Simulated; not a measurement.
# PbSe: how the settings move a single-point run, part 2 of 2

Question: which choices in the input matter for PbSe? The cell is built on a prototype (CsCl type) and needn't be the phase found in nature.

Reference level DFT, r2SCAN, plane waves, PAW. Earlier steps stand in the parts before.

## (6) Variant: mixing.ndim 1

The input, input.yaml:

```yaml
crystal:
  lattice:
    - [3.7681579098, 0.0, 0.0]
    - [0.0, 3.7681579098, 0.0]
    - [0.0, 0.0, 3.7681579098]
  atoms:
    - { symbol: Pb, position: [0.0, 0.0, 0.0] }
    - { symbol: Se, position: [0.5, 0.5, 0.5] }
kpoints:
  mp_grid: { grid: [6, 6, 6] }
hamiltonian:
  xc: r2scan
scf:
  occupations: { method: fermi_dirac, width: 0.02 }
  n_extra_bands: 4
  mixing: { ndim: 1 }
  max_iter: 88
output:
  forces: true
  stress: true
  eigenvalues: true
```

On the command line:

```
$ dft run input.yaml --threads 4 --pin off --max-ram 3686MiB --backend cpu --events-out ev --progress --plain --runs-dir out
```

Standard output:

```text
Warning: RAYON_NUM_THREADS=4 ignored (pool sized by the plan → 4); use --threads N
scf.n_extra_bands = 4 over 15 filled bands (N_el = 30.0): the run solves 19 bands
Engine: dft, aarch64-unknown-linux-gnu
Pseudopotentials: kind: paw
Pseudopotential: Pb, paw, valence charge 14, recommended cutoff 500 eV (meta_gga), Pb.paw
Pseudopotential: Se, paw, valence charge 16, recommended cutoff 500 eV (meta_gga), Se.paw
Functional definition: r2SCAN
  parameter k0 = 0.174
  parameter k1 = 0.065
  parameter a1 = 4.9479
  exchange = r2scan_x(k0 = k0, k1 = k1, a1 = a1)
  correlation = r2scan_c
Crystal: 2 atoms, lattice volume = 53.504 Å³
Basis set: ecut = 500 eV, 1357 PW (Γ), exchange–correlation on 120×120×120 points (64 copies of the dense FFT grid, shifted against one another)
Bands: 19, of which v1, the nominal top of the filled ones, is band 15 counted from 1 (14 counted from 0)
Symmetry: 48 space group operations
Space group: Pm-3m (ITA 221), of the structure as read, at distance tolerance 3.8e-5 Å
k-points: 20 of 216
Non-local potential: Pb, projectors of the file, l = 0: 2, l = 1: 2, l = 2: 2, l = 3: 2
Non-local potential: Se, projectors of the file, l = 0: 2, l = 1: 2, l = 2: 3, l = 3: 1
PAW form: soft (Blöchl's): semilocal exchange-correlation on the pseudo side does not see the compensation charge
PAW frozen core: Pb, regenerated for the run's functional (the file was generated under x = pbe(κ = 0.804, μ = 0.2195149727645171), c = pbe(β = 0.06672455060314922))
PAW frozen core: Se, regenerated for the run's functional (the file was generated under x = pbe(κ = 0.804, μ = 0.2195149727645171), c = pbe(β = 0.06672455060314922))
PAW one-centre angular grid: Pb, 590 points (default); XC on 160 Gauss nodes
PAW one-centre angular grid: Se, 590 points (default); XC on 160 Gauss nodes
Initial density: superposition of atomic densities (neutral atoms: chi_scale 0, normalization atom), corrected by the library's trained network
Initial wavefunctions: pseudopotential atomic-orbital guess
Functional: x = r2scan, c = r2scan; τ floored in thin density (d = 2e-4 eV/Å³)
SCF iter   1: F=—  HF=-17399.810270 eV  |F-HF|=—  |Δ(HF+E_count)|=         —  Δρ=8.35e-3  dr2=6.64e-2  dr2_τ=5.29e-3  ethr=1.77e-3  ⟨swp⟩=6.8  Hψ=1938  notcnv=0
preconditioner: auto → Resta (q_TF=auto, 2.477 Å⁻¹)  ε∞=3.0  [insulator: Δε(μ)=0.297 eV  Ē_g=16.231 eV  σ=0.020 eV  W_gap=0.63  n_scr=18 (ndim 1)  ℏωp=22.7 eV  f_vac=0.000  D(μ)=0.87/eV (n_scr^D=6)  ε∞_Penn≈3.0]
SCF iter   2: F=—  HF=-17399.802960 eV  |F-HF|=—  |Δ(HF+E_count)|=   7.31e-3  Δρ=3.15e-3  dr2=7.68e-3  dr2_τ=4.62e-4  ethr=2.21e-4  ⟨swp⟩=2.9  Hψ=875  notcnv=0
SCF iter   3: F=—  HF=-17399.802335 eV  |F-HF|=—  |Δ(HF+E_count)|=   6.25e-4  Δρ=1.61e-3  dr2=1.89e-3  dr2_τ=4.20e-5  ethr=2.56e-5  ⟨swp⟩=2.4  Hψ=529  notcnv=0
SCF iter   4: F=—  HF=-17399.802310 eV  |F-HF|=—  |Δ(HF+E_count)|=   2.50e-5  Δρ=9.21e-4  dr2=5.00e-4  dr2_τ=1.39e-5  ethr=6.32e-6  ⟨swp⟩=1.9  Hψ=413  notcnv=0
SCF iter   5: F=—  HF=-17399.802379 eV  |F-HF|=—  |Δ(HF+E_count)|=   6.84e-5  Δρ=5.67e-4  dr2=1.61e-4  dr2_τ=4.52e-6  ethr=1.67e-6  ⟨swp⟩=1.0  Hψ=380  notcnv=0
SCF iter   6: F=—  HF=-17399.802419 eV  |F-HF|=—  |Δ(HF+E_count)|=   4.00e-5  Δρ=3.59e-4  dr2=5.79e-5  dr2_τ=1.68e-6  ethr=5.38e-7  ⟨swp⟩=1.0  Hψ=380  notcnv=0
SCF iter   7: F=—  HF=-17399.802438 eV  |F-HF|=—  |Δ(HF+E_count)|=   1.89e-5  Δρ=2.29e-4  dr2=2.23e-5  dr2_τ=6.44e-7  ethr=1.93e-7  ⟨swp⟩=1.1  Hψ=381  notcnv=0
SCF iter   8: F=—  HF=-17399.802446 eV  |F-HF|=—  |Δ(HF+E_count)|=   8.36e-6  Δρ=1.46e-4  dr2=8.91e-6  dr2_τ=2.54e-7  ethr=7.45e-8  ⟨swp⟩=1.0  Hψ=380  notcnv=0
SCF iter   9: F=—  HF=-17399.802450 eV  |F-HF|=—  |Δ(HF+E_count)|=   3.56e-6  Δρ=9.32e-5  dr2=3.62e-6  dr2_τ=1.02e-7  ethr=2.97e-8  ⟨swp⟩=1.0  Hψ=380  notcnv=0
SCF iter  10: F=—  HF=-17399.802451 eV  |F-HF|=—  |Δ(HF+E_count)|=   1.50e-6  Δρ=5.95e-5  dr2=1.49e-6  dr2_τ=4.09e-8  ethr=1.21e-8  ⟨swp⟩=1.0  Hψ=380  notcnv=0
SCF iter  11: F=—  HF=-17399.802452 eV  |F-HF|=—  |Δ(HF+E_count)|=   6.35e-7  Δρ=3.80e-5  dr2=6.17e-7  dr2_τ=1.66e-8  ethr=4.97e-9  ⟨swp⟩=1.0  Hψ=380  notcnv=0
SCF iter  12: F=—  HF=-17399.802452 eV  |F-HF|=—  |Δ(HF+E_count)|=   2.69e-7  Δρ=2.43e-5  dr2=2.57e-7  dr2_τ=6.73e-9  ethr=2.06e-9  ⟨swp⟩=1.0  Hψ=380  notcnv=0
SCF iter  13: F=—  HF=-17399.802452 eV  |F-HF|=—  |Δ(HF+E_count)|=   1.14e-7  Δρ=1.56e-5  dr2=1.08e-7  dr2_τ=2.75e-9  ethr=8.57e-10  ⟨swp⟩=1.0  Hψ=380  notcnv=0
iter 14 did not close the SCF: its close was put off for the readings that it lacked (scf_convergence_deferred on its scf_iter line)
SCF iter  14: F=-17399.802452 eV  HF=-17399.802452 eV  |F-HF|=3.21e-8  |Δ(HF+E_count)|=   4.89e-8  Δρ=1.00e-5  dr2=4.52e-8  dr2_τ=1.13e-9  ethr=3.59e-10  ⟨swp⟩=1.0  Hψ=380  notcnv=0
iter 15 did not close the SCF: its close was put off for the readings that it lacked (scf_convergence_deferred on its scf_iter line)
SCF iter  15: F=-17399.802452 eV  HF=-17399.802452 eV  |F-HF|=1.39e-8  |Δ(HF+E_count)|=   2.10e-8  Δρ=6.46e-6  dr2=1.91e-8  dr2_τ=4.63e-10  ethr=1.51e-10  ⟨swp⟩=1.0  Hψ=380  notcnv=0
iter 16 did not close the SCF: its close was put off for the readings that it lacked (scf_convergence_deferred on its scf_iter line)
SCF iter  16: F=-17399.802452 eV  HF=-17399.802452 eV  |F-HF|=6.04e-9  |Δ(HF+E_count)|=   9.27e-9  Δρ=4.17e-6  dr2=8.08e-9  dr2_τ=1.91e-10  ethr=6.36e-11  ⟨swp⟩=1.0  Hψ=380  notcnv=0
iter 17 did not close the SCF: its close was put off for the readings that it lacked (scf_convergence_deferred on its scf_iter line)
SCF iter  17: F=-17399.802452 eV  HF=-17399.802452 eV  |F-HF|=2.63e-9  |Δ(HF+E_count)|=   3.92e-9  Δρ=2.70e-6  dr2=3.43e-9  dr2_τ=7.91e-11  ethr=2.69e-11  ⟨swp⟩=1.0  Hψ=380  notcnv=0
SCF iter  18: F=-17399.802452 eV  HF=-17399.802452 eV  |F-HF|=1.15e-9  |Δ(HF+E_count)|=   1.71e-9  Δρ=1.75e-6  dr2=1.46e-9  dr2_τ=3.28e-11  ethr=1.14e-11  ⟨swp⟩=2.0  Hψ=894  notcnv=0
SCF 1 converged in 18 iterations: F = -17399.802452 eV  dr2 = 1.46e-9
SCF converged after 18 iterations
Free energy (F): -17399.802452 eV
Harris-Foulkes:  -17399.802452 eV  (|F-HF|=1.15e-9)
Internal energy: -17399.801428 eV  (E = F + TS)
E sigma→0 (E₀):  -17399.801940 eV
Entropy (-TS):   -0.001024 eV (-0.512 meV/atom)
Fermi energy:    9.705547 eV
--- Per-component energies (eV) ---
  E_band       = -416.420797
  E_kinetic    = 405.137319
  E_local      = -3309.128994  (includes V_loc(G=0)·N_el)
  E_nonlocal   = -244.876570
  E_hartree    = 1549.871455
  E_xc         = -307.303713
  E_vxc        = -251.204322  (∫ρ·V_xc dr)
  E_paw        = -12355.854532  (= ΣΔE_a)
  E_vpaw       = -131.607320  (= ΣTr[D̂ρ^β])
  E_aug_tail   = -0.000195  (compensation charges beyond the density's cutoff)
  E_vtau       = 15.516100  (kinetic-family band-sum trace: ∫τ·v_τ [+ j·A + Jᵃ·Aᵃ] dr)
  E_ewald      = -3136.846929
  E_core_change = -0.799268  (= ΣΔE_core)
  E_smearing   = -0.001024  (= −TS)
  E_closure    = 0.000000  (closes the sum)
  Σ components = -17399.802452   (vs F -17399.802452, Δ=0.00e0)
--- Forces (eV/Å), atoms counted from 1 ---
  atom   1  Pb    -0.00000000     0.00000000     0.00000000
  atom   2  Se     0.00000000     0.00000000    -0.00000000
  max |Σ_I F_I| component: 1.44e-29 eV/Å
--- Stress (GPa, compression-positive) ---
       -0.001758      -0.000000       0.000000
        0.000000      -0.001758       0.000000
        0.000000       0.000000      -0.001758
  P = ⅓ Tr σ = -0.0018 GPa (-0.018 kbar)
--- Band table (eV; the first three rows and the last of 20) ---
  k-point 0: bands = ["-37.8786", "-37.8786", "-37.8786", "-37.8776", "-37.8776", "-8.1360", "-8.1360", "-7.9763", "-7.9763", "-7.9763", "-4.1739", "2.4347", "7.9851", "7.9851", "7.9851", "15.2256", "15.2256", "16.0734", "16.0734"]
  k-point 1: bands = ["-37.8787", "-37.8787", "-37.8786", "-37.8776", "-37.8774", "-8.1343", "-8.1063", "-7.9875", "-7.9875", "-7.9753", "-3.9606", "1.9732", "7.9485", "8.2306", "8.2306", "14.0913", "15.3798", "15.3798", "15.4465"]
  k-point 2: bands = ["-37.8788", "-37.8788", "-37.8786", "-37.8776", "-37.8770", "-8.1309", "-8.0473", "-8.0096", "-8.0096", "-7.9732", "-3.4205", "0.9292", "8.3822", "8.8431", "8.8431", "11.7097", "13.9852", "13.9852", "16.0678"]
  k-point 19: bands = ["-37.8790", "-37.8790", "-37.8790", "-37.8765", "-37.8765", "-8.0708", "-8.0708", "-8.0708", "-7.9402", "-7.9402", "-2.0899", "2.9623", "7.1266", "7.1266", "7.1266", "9.1334", "9.1334", "9.1334", "24.5686"]
```

It took 2.9 s on 4 threads of Arm Neoverse N1, shared host; peak memory 0.44 GiB.

With the changed mixing the energy agrees within 0.5 meV/atom. Cost: 18 SCF cycles against 6, 2.9 s against 2 s.

## (7) Variant: ecutwfc 900

The input, input.yaml:

```yaml
crystal:
  lattice:
    - [3.7681579098, 0.0, 0.0]
    - [0.0, 3.7681579098, 0.0]
    - [0.0, 0.0, 3.7681579098]
  atoms:
    - { symbol: Pb, position: [0.0, 0.0, 0.0] }
    - { symbol: Se, position: [0.5, 0.5, 0.5] }
kpoints:
  mp_grid: { grid: [6, 6, 6] }
hamiltonian:
  xc: r2scan
scf:
  occupations: { method: fermi_dirac, width: 0.02 }
  n_extra_bands: 4
output:
  forces: true
  stress: true
  eigenvalues: true
basis:
  ecutwfc: 900
```

On the command line:

```
$ dft run input.yaml --threads 4 --pin off --max-ram 3686MiB --backend cpu --events-out ev --progress --plain --runs-dir out
```

Standard output:

```text
Warning: RAYON_NUM_THREADS=4 ignored (pool sized by the plan → 4); use --threads N
scf.n_extra_bands = 4 over 15 filled bands (N_el = 30.0): the run solves 19 bands
[... 10 set-up lines as earlier in the session ...]
Crystal: 2 atoms, lattice volume = 53.504 Å³
Basis set: ecut = 900 eV, 3239 PW (Γ), exchange–correlation on 160×160×160 points (64 copies of the dense FFT grid, shifted against one another)
Bands: 19, of which v1, the nominal top of the filled ones, is band 15 counted from 1 (14 counted from 0)
[... 2 set-up lines as earlier in the session ...]
k-points: 20 of 216
[... 10 set-up lines as earlier in the session ...]
SCF iter   1: F=—  HF=-17399.811353 eV  |F-HF|=—  |Δ(HF+E_count)|=         —  Δρ=8.37e-3  dr2=6.65e-2  dr2_τ=5.38e-3  ethr=1.77e-3  ⟨swp⟩=6.8  Hψ=1936  notcnv=0
preconditioner: auto → Resta (q_TF=auto, 2.477 Å⁻¹)  ε∞=3.0  [insulator: Δε(μ)=0.296 eV  Ē_g=16.231 eV  σ=0.020 eV  W_gap=0.63  n_scr=18 (ndim 8)  ℏωp=22.7 eV  f_vac=0.000  D(μ)=0.87/eV (n_scr^D=6)  ε∞_Penn≈3.0]
SCF iter   2: F=—  HF=-17399.804054 eV  |F-HF|=—  |Δ(HF+E_count)|=   7.30e-3  Δρ=3.15e-3  dr2=7.66e-3  dr2_τ=4.60e-4  ethr=2.22e-4  ⟨swp⟩=2.9  Hψ=876  notcnv=0
SCF iter   3: F=—  HF=-17399.803423 eV  |F-HF|=—  |Δ(HF+E_count)|=   6.31e-4  Δρ=1.05e-3  dr2=7.88e-4  dr2_τ=1.83e-5  ethr=2.55e-5  ⟨swp⟩=3.0  Hψ=762  notcnv=0
SCF iter   4: F=—  HF=-17399.803530 eV  |F-HF|=—  |Δ(HF+E_count)|=   1.07e-4  Δρ=4.46e-4  dr2=6.11e-5  dr2_τ=2.26e-6  ethr=2.63e-6  ⟨swp⟩=2.0  Hψ=548  notcnv=0
SCF iter   5: F=—  HF=-17399.803593 eV  |F-HF|=—  |Δ(HF+E_count)|=   6.34e-5  Δρ=6.53e-5  dr2=2.02e-6  dr2_τ=5.87e-8  ethr=2.04e-7  ⟨swp⟩=2.0  Hψ=468  notcnv=0
SCF iter   6: F=-17399.803594 eV  HF=-17399.803594 eV  |F-HF|=4.45e-8  |Δ(HF+E_count)|=   5.61e-7  Δρ=1.29e-5  dr2=7.65e-8  dr2_τ=6.09e-9  ethr=3.33e-10  ⟨swp⟩=4.1  Hψ=1922  notcnv=0
SCF 1 converged in 6 iterations: F = -17399.803594 eV  dr2 = 7.65e-8
SCF converged after 6 iterations
Free energy (F): -17399.803594 eV
Harris-Foulkes:  -17399.803594 eV  (|F-HF|=4.45e-8)
Internal energy: -17399.802569 eV  (E = F + TS)
E sigma→0 (E₀):  -17399.803082 eV
Entropy (-TS):   -0.001025 eV (-0.512 meV/atom)
Fermi energy:    9.705567 eV
--- Per-component energies (eV) ---
  E_band       = -416.412748
  E_kinetic    = 405.140736
  E_local      = -3309.124588  (includes V_loc(G=0)·N_el)
  E_nonlocal   = -244.874345
  E_hartree    = 1549.867702
  E_xc         = -307.306812
  E_vxc        = -251.205913  (∫ρ·V_xc dr)
  E_paw        = -12355.859065  (= ΣΔE_a)
  E_vpaw       = -131.608338  (= ΣTr[D̂ρ^β])
  E_aug_tail   = 0.000000  (compensation charges beyond the density's cutoff)
  E_vtau       = 15.515320  (kinetic-family band-sum trace: ∫τ·v_τ [+ j·A + Jᵃ·Aᵃ] dr)
  E_ewald      = -3136.846929
  E_core_change = -0.799268  (= ΣΔE_core)
  E_smearing   = -0.001025  (= −TS)
  E_closure    = -0.000000  (closes the sum)
  Σ components = -17399.803594   (vs F -17399.803594, Δ=0.00e0)
--- Forces (eV/Å), atoms counted from 1 ---
  atom   1  Pb    -0.00000000     0.00000000     0.00000000
  atom   2  Se     0.00000000    -0.00000000    -0.00000000
  max |Σ_I F_I| component: 1.16e-29 eV/Å
--- Stress (GPa, compression-positive) ---
       -0.003594      -0.000000       0.000000
       -0.000000      -0.003594       0.000000
        0.000000       0.000000      -0.003594
  P = ⅓ Tr σ = -0.0036 GPa (-0.036 kbar)
--- Band table (eV; the first three rows and the last of 20) ---
  k-point 0: bands = ["-37.8779", "-37.8779", "-37.8779", "-37.8769", "-37.8769", "-8.1360", "-8.1360", "-7.9763", "-7.9763", "-7.9763", "-4.1737", "2.4345", "7.9852", "7.9852", "7.9852", "15.2254", "15.2254", "16.0732", "16.0732"]
  k-point 1: bands = ["-37.8780", "-37.8780", "-37.8779", "-37.8769", "-37.8767", "-8.1343", "-8.1063", "-7.9875", "-7.9875", "-7.9753", "-3.9603", "1.9730", "7.9486", "8.2308", "8.2308", "14.0912", "15.3796", "15.3796", "15.4463"]
  k-point 2: bands = ["-37.8780", "-37.8780", "-37.8779", "-37.8769", "-37.8763", "-8.1309", "-8.0473", "-8.0096", "-8.0096", "-7.9732", "-3.4202", "0.9291", "8.3822", "8.8432", "8.8432", "11.7097", "13.9851", "13.9851", "16.0677"]
  k-point 19: bands = ["-37.8782", "-37.8782", "-37.8782", "-37.8757", "-37.8757", "-8.0708", "-8.0708", "-8.0708", "-7.9402", "-7.9402", "-2.0896", "2.9619", "7.1268", "7.1268", "7.1268", "9.1333", "9.1333", "9.1333", "24.5687"]
```

Wall time 4 s (4 threads of Arm Neoverse N1, shared host); peak memory 0.67 GiB.

Changing the cutoff moves the energy by -0.6 meV/atom. More plane waves (900 against 500 eV) lower the energy, so the reference carries about that much basis error. Cost: 4 s against 2 s.

## (8) Changed: occupations.method cold, occupations.width 0.5

The input, input.yaml:

```yaml
crystal:
  lattice:
    - [3.7681579098, 0.0, 0.0]
    - [0.0, 3.7681579098, 0.0]
    - [0.0, 0.0, 3.7681579098]
  atoms:
    - { symbol: Pb, position: [0.0, 0.0, 0.0] }
    - { symbol: Se, position: [0.5, 0.5, 0.5] }
kpoints:
  mp_grid: { grid: [6, 6, 6] }
hamiltonian:
  xc: r2scan
scf:
  occupations: { method: cold, width: 0.5 }
  n_extra_bands: 4
output:
  forces: true
  stress: true
  eigenvalues: true
```

On the command line:

```
$ dft run input.yaml --threads 4 --pin off --max-ram 3686MiB --backend cpu --events-out ev --progress --plain --runs-dir out
```

Standard output:

```text
Warning: RAYON_NUM_THREADS=4 ignored (pool sized by the plan → 4); use --threads N
scf.n_extra_bands = 4 over 15 filled bands (N_el = 30.0): the run solves 19 bands
[... 10 set-up lines as earlier in the session ...]
Crystal: 2 atoms, lattice volume = 53.504 Å³
Basis set: ecut = 500 eV, 1357 PW (Γ), exchange–correlation on 120×120×120 points (64 copies of the dense FFT grid, shifted against one another)
Bands: 19, of which v1, the nominal top of the filled ones, is band 15 counted from 1 (14 counted from 0)
[... 2 set-up lines as earlier in the session ...]
k-points: 20 of 216
[... 10 set-up lines as earlier in the session ...]
SCF iter   1: F=—  HF=-17399.774993 eV  |F-HF|=—  |Δ(HF+E_count)|=         —  Δρ=7.73e-3  dr2=5.40e-2  dr2_τ=4.76e-3  ethr=1.77e-3  ⟨swp⟩=5.5  Hψ=1718  notcnv=0
preconditioner: auto → Kerker (q_TF=auto, 2.477 Å⁻¹)  [metal: Δε(μ)=0.187 eV  Ē_g=16.229 eV  σ=0.500 eV  W_gap=0.27  n_scr=18 (ndim 8)  ℏωp=22.7 eV  f_vac=0.000  D(μ)=0.81/eV (n_scr^D=0)]
SCF iter   2: F=—  HF=-17399.773159 eV  |F-HF|=—  |Δ(HF+E_count)|=   1.83e-3  S|Δr|=    0.00e0  Δρ=3.92e-3  dr2=1.49e-2  dr2_τ=2.91e-4  ethr=1.80e-4  ⟨swp⟩=2.5  Hψ=845  notcnv=0
SCF iter   3: F=—  HF=-17399.771132 eV  |F-HF|=—  |Δ(HF+E_count)|=   2.03e-3  S|Δr|=    0.00e0  Δρ=1.36e-3  dr2=2.08e-3  dr2_τ=1.98e-5  ethr=4.98e-5  ⟨swp⟩=2.1  Hψ=684  notcnv=0
SCF iter   4: F=—  HF=-17399.770980 eV  |F-HF|=—  |Δ(HF+E_count)|=   1.52e-4  S|Δr|=    0.00e0  Δρ=5.54e-4  dr2=1.01e-4  dr2_τ=4.67e-6  ethr=6.94e-6  ⟨swp⟩=2.0  Hψ=464  notcnv=0
SCF iter   5: F=—  HF=-17399.771035 eV  |F-HF|=—  |Δ(HF+E_count)|=   5.45e-5  S|Δr|=    0.00e0  Δρ=1.47e-4  dr2=1.28e-5  dr2_τ=2.73e-7  ethr=3.36e-7  ⟨swp⟩=2.8  Hψ=678  notcnv=0
SCF iter   6: F=—  HF=-17399.771047 eV  |F-HF|=—  |Δ(HF+E_count)|=   1.18e-5  S|Δr|=    0.00e0  Δρ=3.93e-5  dr2=6.94e-7  dr2_τ=1.68e-8  ethr=4.28e-8  ⟨swp⟩=2.1  Hψ=548  notcnv=0
SCF iter   7: F=-17399.771047 eV  HF=-17399.771047 eV  |F-HF|=2.32e-8  |Δ(HF+E_count)|=   5.35e-7  S|Δr|=    0.00e0  Δρ=8.37e-6  dr2=3.56e-8  dr2_τ=6.78e-10  ethr=3.33e-10  ⟨swp⟩=6.8  Hψ=1996  notcnv=0
SCF 1 converged in 7 iterations: F = -17399.771047 eV  dr2 = 3.56e-8
SCF converged after 7 iterations
Stability not checked: this state was not tested for a lower state beside it, because cold or Methfessel-Paxton smearing, or corrected tetrahedra, fill the levels in a way that the test cannot read (fill_not_monotonic; see scf.lower_state_search)
Free energy (F): -17399.771047 eV
Harris-Foulkes:  -17399.771047 eV  (|F-HF|=2.32e-8)
Internal energy: -17399.832680 eV  (E = F + TS)
E sigma→0 (E₀):  -17399.791591 eV
Entropy (-TS):   0.061633 eV (30.816 meV/atom)
Fermi energy:    9.634571 eV
--- Per-component energies (eV) ---
  E_band       = -417.009489
  E_kinetic    = 404.999339
  E_local      = -3308.567189  (includes V_loc(G=0)·N_el)
  E_nonlocal   = -244.822472
  E_hartree    = 1549.371611
  E_xc         = -307.228658
  E_vxc        = -251.121720  (∫ρ·V_xc dr)
  E_paw        = -12355.938919  (= ΣΔE_a)
  E_vpaw       = -131.768840  (= ΣTr[D̂ρ^β])
  E_aug_tail   = -0.000195  (compensation charges beyond the density's cutoff)
  E_vtau       = 15.524049  (kinetic-family band-sum trace: ∫τ·v_τ [+ j·A + Jᵃ·Aᵃ] dr)
  E_ewald      = -3136.846929
  E_core_change = -0.799268  (= ΣΔE_core)
  E_smearing   = 0.061633  (= −TS)
  E_closure    = -0.000000  (closes the sum)
  Σ components = -17399.771047   (vs F -17399.771047, Δ=0.00e0)
--- Forces (eV/Å), atoms counted from 1 ---
  atom   1  Pb    -0.00000000     0.00000000     0.00000000
  atom   2  Se     0.00000000    -0.00000000     0.00000000
  max |Σ_I F_I| component: 2.24e-30 eV/Å
--- Stress (GPa, compression-positive) ---
       -0.242220       0.000000       0.000000
        0.000000      -0.242220       0.000000
        0.000000       0.000000      -0.242220
  P = ⅓ Tr σ = -0.2422 GPa (-2.422 kbar)
--- Band table (eV; the first three rows and the last of 20) ---
  k-point 0: bands = ["-37.9465", "-37.9465", "-37.9465", "-37.9454", "-37.9454", "-8.1055", "-8.1055", "-7.9462", "-7.9462", "-7.9462", "-4.2009", "2.4352", "7.9619", "7.9619", "7.9619", "15.2202", "15.2202", "16.0724", "16.0724"]
  k-point 1: bands = ["-37.9465", "-37.9465", "-37.9465", "-37.9454", "-37.9452", "-8.1038", "-8.0758", "-7.9574", "-7.9574", "-7.9452", "-3.9890", "1.9741", "7.9289", "8.2063", "8.2063", "14.0858", "15.3795", "15.3795", "15.4407"]
  k-point 2: bands = ["-37.9466", "-37.9466", "-37.9465", "-37.9454", "-37.9449", "-8.1004", "-8.0166", "-7.9797", "-7.9797", "-7.9431", "-3.4538", "0.9337", "8.3669", "8.8148", "8.8148", "11.7040", "13.9886", "13.9886", "16.0601"]
  k-point 19: bands = ["-37.9468", "-37.9468", "-37.9468", "-37.9443", "-37.9443", "-8.0412", "-8.0412", "-8.0412", "-7.9092", "-7.9092", "-2.1333", "2.9827", "7.1000", "7.1000", "7.1000", "9.1397", "9.1397", "9.1397", "24.5510"]
```

Run time: 2 s. Hardware: 4 threads of Arm Neoverse N1, shared host; peak memory 0.45 GiB.

Changing the smearing moves the energy by +5.2 meV/atom (σ→0 values). Cost: 7 SCF cycles against 6.

## (9) All runs together

What follows sums up all 2 parts.

```
                                              run     ending                                   energy change  pressure (GPa)  gap (eV)  force (eV/Å)  cycles   time
                                        reference  converged                                               0             0.0      0.00          0.00       6    2 s
                              1: dispersion rvv10  converged  +2.27 eV/atom (offset of the dispersion model)            -1.1      0.00          0.00       6  2.8 s
                     2: mp_grid.shift [0, 0, 0.5]  converged                                    0.0 meV/atom             0.1      0.00          0.00       7  2.7 s
                                   3: ecutwfc 600  converged                                   -0.1 meV/atom             0.0      0.00          0.00       6  2.3 s
                                 4: mixing.ndim 1  converged                                    0.0 meV/atom             0.0      0.00          0.00      18  2.9 s
                                   5: ecutwfc 900  converged                                   -0.6 meV/atom             0.0      0.00          0.00       6    4 s
6: occupations.method cold, occupations.width 0.5  converged                             +5.2 meV/atom (σ→0)            -0.2      0.00          0.00       7    2 s
```

Residual by cycle in the longest SCF loop of each run; runs are numbered as in the table. The quantity is the density residual dr2, in eV.

```
cycle  reference   run 1   run 2   run 3    run 4   run 5    run 6
    1     0.0664  0.0532  0.0736  0.0662   0.0664  0.0665    0.054
    3     7.9e-4  6.3e-4  8.8e-4  7.8e-4  0.00189  7.9e-4  0.00208
    4     6.2e-5  5.3e-5  6.0e-5  6.1e-5   5.0e-4  6.1e-5   1.0e-4
    6     7.1e-8  8.7e-8  1.6e-7  7.3e-8   5.8e-5  7.7e-8   6.9e-7
    7          -       -  1.3e-8       -   2.2e-5       -   3.6e-8
    9          -       -       -       -   3.6e-6       -        -
   10          -       -       -       -   1.5e-6       -        -
   12          -       -       -       -   2.6e-7       -        -
   13          -       -       -       -   1.1e-7       -        -
   15          -       -       -       -   1.9e-8       -        -
   16          -       -       -       -   8.1e-9       -        -
   18          -       -       -       -   1.5e-9       -        -
```

**Reading.** Semilocal functionals close small gaps, so the missing gap need not be the real solid's.
